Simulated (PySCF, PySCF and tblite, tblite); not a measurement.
# C7H11N: conformers and averaged spectra, part 2 of 2

PySCF and tblite. Atoms count from 0. Earlier steps stand in the parts before.

### Step 9. Couplings, conformer 1: B3LYP/pcSseg-1+pcJ-1

What the job is given:

```
{"job": {"xc": "B3LYP", "basis": {"default": "pcSseg-1", "H": "pcJ-1"}, "nuclei": ["H", "F", "P", "Si", "B"], "kind": "j"}, "charge": 0, "multiplicity": 1}
N      3.619034     0.036822    -1.018907
C      2.577628     0.020875    -0.513806
C      1.253574     0.001132     0.102762
C      0.471038    -1.259137    -0.297484
C     -0.907859    -1.270553     0.351237
C     -1.693566    -0.004765     0.027407
C     -0.914508     1.246290     0.418086
C      0.464343     1.276634    -0.230143
H      1.416983    -0.027427     1.196113
H      0.369918    -1.274375    -1.396516
H      1.043961    -2.157572    -0.021048
H     -1.462977    -2.164815     0.026459
H     -0.792405    -1.358716     1.446690
H     -2.671651    -0.020826     0.533950
H     -1.904808     0.023491    -1.056625
H     -0.799508     1.276974     1.516698
H     -1.474383     2.153551     0.141008
H      0.362814     1.349475    -1.326830
H      1.032569     2.162193     0.093488
```

Log:

```text
coarse grid: 15488 points
cycle   1  E = -327.9572392903  dE =  8.233e-01  |g| = 5.571e-01  |ddm| = 3.500e+00
cycle   2  E = -327.7812130469  dE =  1.760e-01  |g| = 1.060e+00  |ddm| = 1.446e+00
cycle   3  E = -328.0263317876  dE = -2.451e-01  |g| = 2.189e-01  |ddm| = 9.885e-01
cycle   4  E = -328.0366638746  dE = -1.033e-02  |g| = 6.357e-02  |ddm| = 1.940e-01
cycle   5  E = -328.0375683891  dE = -9.045e-04  |g| = 1.290e-02  |ddm| = 7.317e-02
cycle   6  E = -328.0376073484  dE = -3.896e-05  |g| = 2.287e-03  |ddm| = 1.549e-02
cycle   7  E = -328.0376085544  dE = -1.206e-06  |g| = 4.234e-04  |ddm| = 2.658e-03
final grid: 148544 points
cycle   8  E = -328.1037671346  dE = -5.637e-05  |g| = 5.803e-03  |ddm| = 3.204e-02
cycle   9  E = -328.1037610162  dE =  6.118e-06  |g| = 7.616e-03  |ddm| = 1.120e-02
cycle  10  E = -328.1037756808  dE = -1.466e-05  |g| = 6.361e-04  |ddm| = 6.709e-03
cycle  11  E = -328.1037757624  dE = -8.168e-08  |g| = 2.754e-04  |ddm| = 9.657e-04
cycle  12  E = -328.1037757686  dE = -6.180e-09  |g| = 2.160e-04  |ddm| = 3.400e-04
cycle  13  E = -328.1037757786  dE = -9.946e-09  |g| = 2.618e-05  |ddm| = 1.572e-04
cycle  14  E = -328.1037757787  dE = -1.540e-10  |g| = 3.452e-06  |ddm| = 2.482e-05
converged SCF energy = -328.1037757787

Indirect spin-spin couplings (Hz)
  i      j    bonds     total        FC       PSO       DSO        SD
  8 H    9 H    3     13.489    13.828     2.175    -2.514         -
  8 H   10 H    3      4.006     4.003    -0.036     0.040         -
  8 H   11 H    4     -0.519    -0.324     1.183    -1.377         -
  8 H   14 H    5     -0.260    -0.031     1.168    -1.397         -
  8 H   16 H    4     -0.518    -0.323     1.183    -1.378         -
  8 H   17 H    3     13.490    13.829     2.175    -2.514         -
  8 H   18 H    3      4.006     4.002    -0.036     0.040         -
  9 H   10 H    2    -15.023   -15.043     1.740    -1.720         -
  9 H   11 H    3      4.136     4.182     0.077    -0.122         -
  9 H   12 H    3     14.464    14.840     2.198    -2.574         -
  9 H   13 H    4     -0.553    -0.339     1.221    -1.436         -
  9 H   15 H    5     -0.248    -0.006     1.200    -1.443         -
  9 H   18 H    4     -0.570    -0.362     1.227    -1.435         -
 10 H   11 H    3      3.439     3.521     0.195    -0.277         -
 10 H   12 H    3      4.079     4.120     0.049    -0.090         -
 10 H   13 H    4      1.349     1.556     1.441    -1.647         -
 10 H   14 H    4     -0.584    -0.371     1.218    -1.432         -
 10 H   16 H    5      0.395     0.645     1.440    -1.690         -
 10 H   17 H    4     -0.570    -0.363     1.228    -1.435         -
 10 H   18 H    4      1.797     2.014     1.492    -1.709         -
 11 H   12 H    2    -15.334   -15.322     1.850    -1.862         -
 11 H   13 H    3      3.340     3.440     0.258    -0.358         -
 11 H   14 H    3      4.117     4.174     0.104    -0.160         -
 11 H   15 H    4     -0.576    -0.353     1.246    -1.469         -
 11 H   16 H    4      1.400     1.614     1.467    -1.680         -
 11 H   18 H    5      0.396     0.646     1.440    -1.690         -
 12 H   13 H    3      4.071     4.126     0.106    -0.162         -
 12 H   14 H    3     14.228    14.616     2.236    -2.624         -
 12 H   15 H    4     -0.152    -0.331    -1.209     1.388         -
 12 H   16 H    4     -0.576    -0.353     1.246    -1.469         -
 12 H   17 H    5     -0.248    -0.006     1.200    -1.443         -
 13 H   14 H    2    -15.112   -15.096     1.872    -1.887         -
 13 H   15 H    3      4.071     4.127     0.106    -0.162         -
 13 H   16 H    3      3.339     3.439     0.258    -0.358         -
 13 H   17 H    4     -0.555    -0.340     1.221    -1.436         -
 13 H   18 H    4      1.349     1.556     1.441    -1.647         -
 14 H   15 H    3     14.223    14.611     2.235    -2.623         -
 14 H   16 H    3      4.118     4.174     0.103    -0.160         -
 14 H   18 H    4     -0.585    -0.372     1.218    -1.431         -
 15 H   16 H    2    -15.338   -15.326     1.850    -1.862         -
 15 H   17 H    3     14.464    14.840     2.198    -2.574         -
 15 H   18 H    3      4.077     4.117     0.050    -0.090         -
 16 H   17 H    3      4.139     4.184     0.077    -0.122         -
 16 H   18 H    3      3.439     3.521     0.195    -0.277         -
 17 H   18 H    2    -15.019   -15.039     1.740    -1.720         -
```

Wall time 56 s (1 thread of Arm Neoverse V1, shared host); peak memory 1.1 GiB.

This run: HOMO -8.62 eV, LUMO 0.56 eV; dipole 4.42 D.

### Step 10. Couplings, conformer 2: B3LYP/pcSseg-1+pcJ-1

What the job is given:

```
{"job": {"xc": "B3LYP", "basis": {"default": "pcSseg-1", "H": "pcJ-1"}, "nuclei": ["H", "F", "P", "Si", "B"], "kind": "j"}, "charge": 0, "multiplicity": 1}
N      2.166037     0.040913    -2.276029
C      1.807861     0.136468    -1.179048
C      1.331043     0.255649     0.200470
C      0.725311    -1.073480     0.683310
C     -0.574185    -1.396513    -0.044205
C     -1.581565    -0.257050     0.076803
C     -0.992349     1.065114    -0.405262
C      0.305518     1.396005     0.321611
H      2.215532     0.495563     0.813759
H      1.457644    -1.886820     0.563637
H      0.533098    -0.972522     1.765247
H     -0.355057    -1.582081    -1.110514
H     -0.999363    -2.332208     0.352292
H     -1.887966    -0.153893     1.134056
H     -2.496584    -0.495302    -0.488526
H     -1.715729     1.884197    -0.266590
H     -0.794164     1.005887    -1.490010
H      0.740175     2.334862    -0.054983
H      0.104941     1.544464     1.396519
```

Log:

```text
coarse grid: 15488 points
cycle   1  E = -327.9546941408  dE =  8.192e-01  |g| = 5.582e-01  |ddm| = 3.448e+00
cycle   2  E = -327.7834573296  dE =  1.712e-01  |g| = 1.046e+00  |ddm| = 1.358e+00
cycle   3  E = -328.0239661202  dE = -2.405e-01  |g| = 2.255e-01  |ddm| = 9.072e-01
cycle   4  E = -328.0348752045  dE = -1.091e-02  |g| = 6.410e-02  |ddm| = 1.975e-01
cycle   5  E = -328.0357836984  dE = -9.085e-04  |g| = 1.082e-02  |ddm| = 6.708e-02
cycle   6  E = -328.0358100314  dE = -2.633e-05  |g| = 2.360e-03  |ddm| = 1.353e-02
cycle   7  E = -328.0358113744  dE = -1.343e-06  |g| = 4.047e-04  |ddm| = 3.184e-03
final grid: 148544 points
cycle   8  E = -328.1031929989  dE = -5.534e-05  |g| = 6.423e-03  |ddm| = 2.983e-02
cycle   9  E = -328.1031850924  dE =  7.906e-06  |g| = 8.520e-03  |ddm| = 1.251e-02
cycle  10  E = -328.1032033848  dE = -1.829e-05  |g| = 9.756e-04  |ddm| = 7.679e-03
cycle  11  E = -328.1032034846  dE = -9.974e-08  |g| = 7.204e-04  |ddm| = 1.248e-03
cycle  12  E = -328.1032035907  dE = -1.061e-07  |g| = 1.109e-04  |ddm| = 5.032e-04
cycle  13  E = -328.1032035934  dE = -2.714e-09  |g| = 2.745e-05  |ddm| = 1.145e-04
cycle  14  E = -328.1032035936  dE = -1.826e-10  |g| = 4.436e-06  |ddm| = 3.243e-05
converged SCF energy = -328.1032035936

Indirect spin-spin couplings (Hz)
  i      j    bonds     total        FC       PSO       DSO        SD
  8 H    9 H    3      3.081     3.119     0.110    -0.148         -
  8 H   10 H    3      4.954     4.920    -0.183     0.217         -
  8 H   11 H    4     -0.769    -0.537     1.317    -1.548         -
  8 H   12 H    4      0.900     1.097     1.432    -1.629         -
  8 H   14 H    5      0.460     0.710     1.447    -1.698         -
  8 H   15 H    4      0.904     1.101     1.432    -1.629         -
  8 H   16 H    4     -0.768    -0.536     1.317    -1.548         -
  8 H   17 H    3      3.083     3.122     0.110    -0.149         -
  8 H   18 H    3      4.951     4.917    -0.182     0.216         -
  9 H   10 H    2    -14.911   -14.908     1.803    -1.806         -
  9 H   11 H    3      4.021     4.048    -0.010    -0.018         -
  9 H   12 H    3      3.390     3.464     0.171    -0.245         -
  9 H   13 H    4     -0.594    -0.381     1.209    -1.422         -
  9 H   14 H    4      1.398     1.605     1.442    -1.649         -
  9 H   15 H    5      0.486     0.739     1.453    -1.706         -
  9 H   17 H    4      1.922     2.140     1.503    -1.721         -
  9 H   18 H    4     -0.327    -0.127     1.206    -1.406         -
 10 H   11 H    3     14.794    15.168     2.181    -2.554         -
 10 H   12 H    3      4.005     4.059     0.104    -0.159         -
 10 H   14 H    4     -0.557    -0.336     1.234    -1.455         -
 10 H   16 H    5     -0.261    -0.014     1.195    -1.442         -
 10 H   17 H    4     -0.326    -0.126     1.205    -1.406         -
 11 H   12 H    2    -15.568   -15.576     1.781    -1.773         -
 11 H   13 H    3     14.373    14.746     2.186    -2.559         -
 11 H   14 H    3      4.181     4.219     0.031    -0.070         -
 11 H   15 H    4     -0.612    -0.398     1.213    -1.427         -
 11 H   18 H    5     -0.261    -0.014     1.196    -1.443         -
 12 H   13 H    3      4.188     4.240     0.077    -0.129         -
 12 H   14 H    3      3.307     3.405     0.239    -0.337         -
 12 H   15 H    4      1.257     1.470     1.451    -1.664         -
 12 H   16 H    4     -0.612    -0.397     1.213    -1.427         -
 12 H   17 H    5      0.484     0.737     1.453    -1.707         -
 13 H   14 H    2    -15.009   -15.000     1.848    -1.857         -
 13 H   15 H    3      4.185     4.238     0.077    -0.130         -
 13 H   16 H    3     14.372    14.745     2.186    -2.559         -
 13 H   17 H    4     -0.594    -0.381     1.209    -1.422         -
 14 H   15 H    3      3.307     3.405     0.238    -0.336         -
 14 H   16 H    3      4.175     4.213     0.032    -0.070         -
 14 H   17 H    4      1.397     1.605     1.442    -1.650         -
 14 H   18 H    4     -0.556    -0.335     1.234    -1.455         -
 15 H   16 H    2    -15.568   -15.577     1.781    -1.772         -
 15 H   17 H    3      3.395     3.469     0.170    -0.244         -
 15 H   18 H    3      3.996     4.051     0.105    -0.160         -
 16 H   17 H    3      4.017     4.045    -0.011    -0.016         -
 16 H   18 H    3     14.785    15.158     2.181    -2.554         -
 17 H   18 H    2    -14.901   -14.898     1.803    -1.806         -
```

Run time: 57 s. Hardware: 1 thread of Arm Neoverse V1, shared host; peak memory 1.1 GiB.

In short: HOMO -8.61 eV, LUMO 0.38 eV; dipole 4.02 D.

### Step 11. Averages: properties at PBE0/pcSseg-1

What the job is given:

```
{"job": {"study": "conf", "smiles": "N#CC1CCCCC1", "search": {"seed": 6192, "n_embed": 90, "ff_keep": 14, "window": 4.0, "nmax": 5, "temps": [220, 260, 298.15, 340, 380], "t_ref": 298.15, "order": 0.002, "geom": true}, "level": {"nmr": {"xc": "PBE0", "basis": "pcSseg-1"}, "sp": {"xc": "PBE0", "basis": "def2-TZVP"}, "j": {"xc": "B3LYP", "basis": {"default": "pcSseg-1", "H": "pcJ-1"}, "nuclei": ["H", "F", "P", "Si", "B"], "top": 4}}, "kind": "conf"}, "charge": 0, "multiplicity": 1}
N      3.619034     0.036822    -1.018907
C      2.577628     0.020875    -0.513806
C      1.253574     0.001132     0.102762
C      0.471038    -1.259137    -0.297484
C     -0.907859    -1.270553     0.351237
C     -1.693566    -0.004765     0.027407
C     -0.914508     1.246290     0.418086
C      0.464343     1.276634    -0.230143
H      1.416983    -0.027427     1.196113
H      0.369918    -1.274375    -1.396516
H      1.043961    -2.157572    -0.021048
H     -1.462977    -2.164815     0.026459
H     -0.792405    -1.358716     1.446690
H     -2.671651    -0.020826     0.533950
H     -1.904808     0.023491    -1.056625
H     -0.799508     1.276974     1.516698
H     -1.474383     2.153551     0.141008
H      0.362814     1.349475    -1.326830
H      1.032569     2.162193     0.093488
```

Log:

```text
conformer  sym    E(xTB)   E(DFT)   G(298.15 K)  weight  dipole/D
    1     Cs      0.031    0.039    0.000   0.5287    4.542
    2     Cs      0.000    0.000    0.068   0.4713    4.114

mean shielding (ppm) by class
class atoms           220 K      260 K   298.15 K      340 K      380 K
  0 N  0             -37.31    -37.297    -37.285    -37.275    -37.266
  1 C  1             57.033     57.032     57.031      57.03      57.03
  2 C  2            156.102    156.098    156.096    156.093    156.091
  3 C  3,7          152.391    152.388    152.386    152.385    152.383
  4 C  4,6          158.494    158.483    158.474    158.466    158.459
  5 C  5            156.811    156.814    156.816    156.818     156.82
  6 H  8              29.13     29.132     29.133     29.134     29.136
  7 H  9,17          29.761     29.762     29.764     29.765     29.766
  8 H  10,18         29.702       29.7     29.699     29.697     29.696
  9 H  11,16         29.565     29.565     29.565     29.565     29.566
 10 H  12,15           30.0     30.001     30.002     30.002     30.003
 11 H  13            29.946     29.944     29.943     29.942     29.941
 12 H  14            29.894     29.896     29.898     29.899       29.9
```

The search (ETKDG and KDG, MMFF94s, GFN2-xTB) embedded 90 structures, kept 5 distinct ones after the force field and 5 after xTB; 2 were carried on (window 4.0 kcal/mol at the search's own energies). Energies: PBE0/def2-TZVP with D3(BJ).

Conformer by conformer (298 K):

```tsv
no.	group	mirror pair	ΔE xTB	ΔE DFT	ΔG	weight (%)	μ (D)	A, B, C (GHz)
1	Cs	no	0.03	0.04	0.00	52.9	4.54	4.27, 1.40, 1.13
2	Cs	no	0.00	0.00	0.07	47.1	4.11	3.03, 1.76, 1.56
```

Energies in kcal/mol. ΔG holds xTB vibrations and rotation, symmetry numbers and mirror pairs.

Weights (%) by temperature:

```tsv
no.	220 K	260 K	298 K	340 K	380 K
1	52.3	52.6	52.9	53.1	53.3
2	47.7	47.4	47.1	46.9	46.7
```

Other ways of weighting, at the same temperature:

```tsv
scheme	1	2	mean μ (D)
DFT free energy	53	47	4.34
DFT energy, symmetry counted	48	52	4.32
DFT energy alone	48	52	4.32
xTB energy, symmetry counted	49	51	4.32
xTB free energy	53	47	4.34
lowest conformer only	100	0	4.54
equal weights	50	50	4.33
```

Shifts against references run at the same level (13C TMS 184.4, 1H TMS 31.27, 15N NH3 265.7 ppm of shielding), by class of atoms, at 298 K:

```tsv
atoms	environment	no. 1	no. 2	average
C1	nitrile carbon	127.5	127.2	127.4
C3, C7	sp3 CH2 in a ring	32.4	31.6	32.0
C2	sp3 CH α to a nitrile	28.8	27.7	28.3
C5	sp3 CH2 in a ring	27.2	28.1	27.6
C4, C6	sp3 CH2 in a ring	27.6	24.1	25.9
H8	hydrogen on an sp3 CH α to a nitrile	1.86	2.44	2.13
H11, H16	hydrogen on an sp3 CH2 in a ring	1.66	1.75	1.70
H10, H18	hydrogen on an sp3 CH2 in a ring	1.84	1.26	1.57
H9, H17	hydrogen on an sp3 CH2 in a ring	1.26	1.77	1.50
H14	hydrogen on an sp3 CH2 in a ring	1.10	1.67	1.37
H13	hydrogen on an sp3 CH2 in a ring	1.54	1.09	1.32
H12, H15	hydrogen on an sp3 CH2 in a ring	1.10	1.45	1.27
N0	nitrile nitrogen	300.9	305.3	303.0
```

Couplings (Hz, B3LYP/pcSseg-1+pcJ-1; one pair named for each class), from conformers that hold 100 % of the weight:

```tsv
pair	bonds	no. 1	no. 2	average
H11–H12	2	-15.3	-15.6	-15.4
H13–H14	2	-15.1	-15.0	-15.1
H9–H10	2	-15.0	-14.9	-15.0
H9–H12	3	14.5	3.4	9.2
H12–H14	3	14.2	3.3	9.1
H10–H11	3	3.4	14.8	8.8
H8–H9	3	13.5	3.1	8.6
H11–H13	3	3.3	14.4	8.5
H8–H10	3	4.0	5.0	4.5
H11–H14	3	4.1	4.2	4.2
H12–H13	3	4.1	4.2	4.1
H10–H18	4	1.8	0.0	0.9
H9–H17	4	0.0	1.9	0.9
H11–H16	4	1.4	0.0	0.7
H10–H13	4	1.4	0.0	0.7
H9–H14	4	0.0	1.4	0.7
H8–H11	4	-0.5	-0.8	-0.6
H11–H15	4	-0.6	-0.6	-0.6
H9–H13	4	-0.6	-0.6	-0.6
```

Effective distances for nuclear Overhauser effects, ⟨r⁻⁶⟩^(−1/6) over all pairs of two classes (Å): H13···H14 1.77; H9···H10 1.98; H11···H12 1.98; H8···H10 2.46; H11···H14 2.48; H12···H13 2.48; H11···H13 2.69; H8···H9 2.71.

### Step 12. What came out

This closing draws on all 2 parts.

| quantity | value |
| --- | --- |
| conformers | 2; the first in weight is no. 1 (Cs), 53 % at 298 K |
| root-mean-square dipole | 4.35 D |
| averaged 13C shifts (PBE0/pcSseg-1) | 127.4, 32.0, 28.3, 27.6, 25.9 ppm |
| averaged 1H shifts (PBE0/pcSseg-1) | 2.13, 1.70, 1.57, 1.50, 1.37, 1.32, 1.27 ppm |

At 298 K conformer 1 holds 53 % of the ensemble (52 % at 220 K, 53 % at 380 K). Among conformers over 5 %, H8 differs by 0.59 ppm, while the average moves by 0.01 ppm from 220 to 380 K. Among vicinal couplings, H10–H11 differs most between the conformers listed (3.4 for no. 1, 14.8 for no. 2; average 8.8 Hz).
